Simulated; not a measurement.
# EuPd2Si2: the cost of one run

Program: an electronic-structure code. Level of theory: DFT PBE, scalar-relativistic, plane waves, PAW. These are calculated values, not measurements.

## 1. Starting point

The structure is tetragonal, space group I4/mmm (No. 139). The conventional cell has a = 4.245 Å, b = 4.245 Å, c = 9.997 Å, α = 90.00°, β = 90.00°, γ = 90.00°. Around Eu (site symmetry 4/mmm) lie 8 Si at 3.24 Å and 8 Pd at 3.28 Å. Si (site symmetry 4mm) has 1 Si at 2.41 Å and 4 Pd at 2.48 Å and 4 Eu at 3.24 Å as nearest neighbours. Pd (site symmetry -4m2) is surrounded by 4 Si at 2.48 Å.

Structure file:

```cif
data_structure
_symmetry_space_group_name_H-M 'I4/mmm'
_symmetry_Int_Tables_number 139
_cell_length_a 4.2445
_cell_length_b 4.2445
_cell_length_c 9.9970
_cell_angle_alpha 90.000
_cell_angle_beta 90.000
_cell_angle_gamma 90.000
_cell_volume 180.10
loop_
_atom_site_label
_atom_site_type_symbol
_atom_site_symmetry_multiplicity
_atom_site_Wyckoff_symbol
_atom_site_fract_x
_atom_site_fract_y
_atom_site_fract_z
_atom_site_occupancy
Eu1 Eu 2 a 0.00000 0.00000 0.00000 1
Si1 Si 4 e 0.50000 0.50000 0.12079 1
Pd1 Pd 4 d 0.50000 0.00000 0.25000 1
```

Starting moments: Eu 7.31, -7.31 μB.

## 2. Bands and density of states at the final cell

The input, input.yaml:

```yaml
crystal:
  lattice:
    - [4.2445071619, 0.0, 0.0]
    - [0.0, 4.2445071619, 0.0]
    - [0.0, 0.0, 9.9970097018]
  atoms:
    - { symbol: Eu, position: [0.0, 0.0, 0.0], spin: 7.31 }
    - { symbol: Si, position: [0.0, 0.0, 0.6207860112] }
    - { symbol: Si, position: [0.0, 0.0, 0.3792139888] }
    - { symbol: Pd, position: [0.5, 0.0, 0.2500001525] }
    - { symbol: Pd, position: [0.0, 0.5, 0.2500001525] }
    - { symbol: Eu, position: [0.5, 0.5, 0.5], spin: -7.31 }
    - { symbol: Si, position: [0.5, 0.5, 1.1207862267] }
    - { symbol: Si, position: [0.5, 0.5, 0.8792137733] }
    - { symbol: Pd, position: [1.0, 0.5, 0.7499998475] }
    - { symbol: Pd, position: [0.5, 1.0, 0.7499998475] }
basis:
  ecutwfc: 420
  ecutrho_ratio: 4
kpoints:
  mp_grid: { grid: [10, 10, 4] }
  band_path:
    path:
      - [[0.0, 0.0, 0.0], [0.5, 0.5, 0.0], [0.5, 0.5, 0.5], [0.5, 0.0, 0.5], [0.0, 0.0, 0.0], [0.0, 0.0, 1.0], [0.4098669, 0.0, 1.0]]
      - [[0.5901331, 0.0, 0.0], [0.0, 0.0, 0.0]]
      - [[0.5, 0.5, 0.0], [0.5901331, 0.4098669, 0.0]]
      - [[0.4098669, 0.4098669, 1.0], [0.0, 0.0, 1.0]]
    npoints: 10
hamiltonian:
  xc: pbe
scf:
  occupations: { method: gaussian, width: 0.05 }
  lower_state_search: "off"
  n_extra_bands: 48
output:
  forces: true
  stress: true
  eigenvalues: true
  populations: true
  hubbard: { sites: [{ species: Eu, l: f }] }
  dos: { projected: true, de: 0.02, nscf_kmesh: { grid: [15, 15, 6] } }
  bader: false
magnetization:
  spin_polarized: true
checkpoint:
  read: start.run
  write: ck
  compress: false
  write_wavefunctions: false
  write_every: 100000
```

start.run is the folder with the converged state of an earlier run on this cell.

The run is started by

```bash
$ dft run input.yaml --threads 4 --pin off --max-ram 10240MiB --backend cpu --events-out ev --progress --plain --runs-dir out
```

Q: Estimate wall time and peak memory on 4 threads of Intel Xeon Platinum 8259CL at 2.50GHz (Skylake/Cascade Lake), shared host.

About 2 min, with a peak of 3.3 GiB.
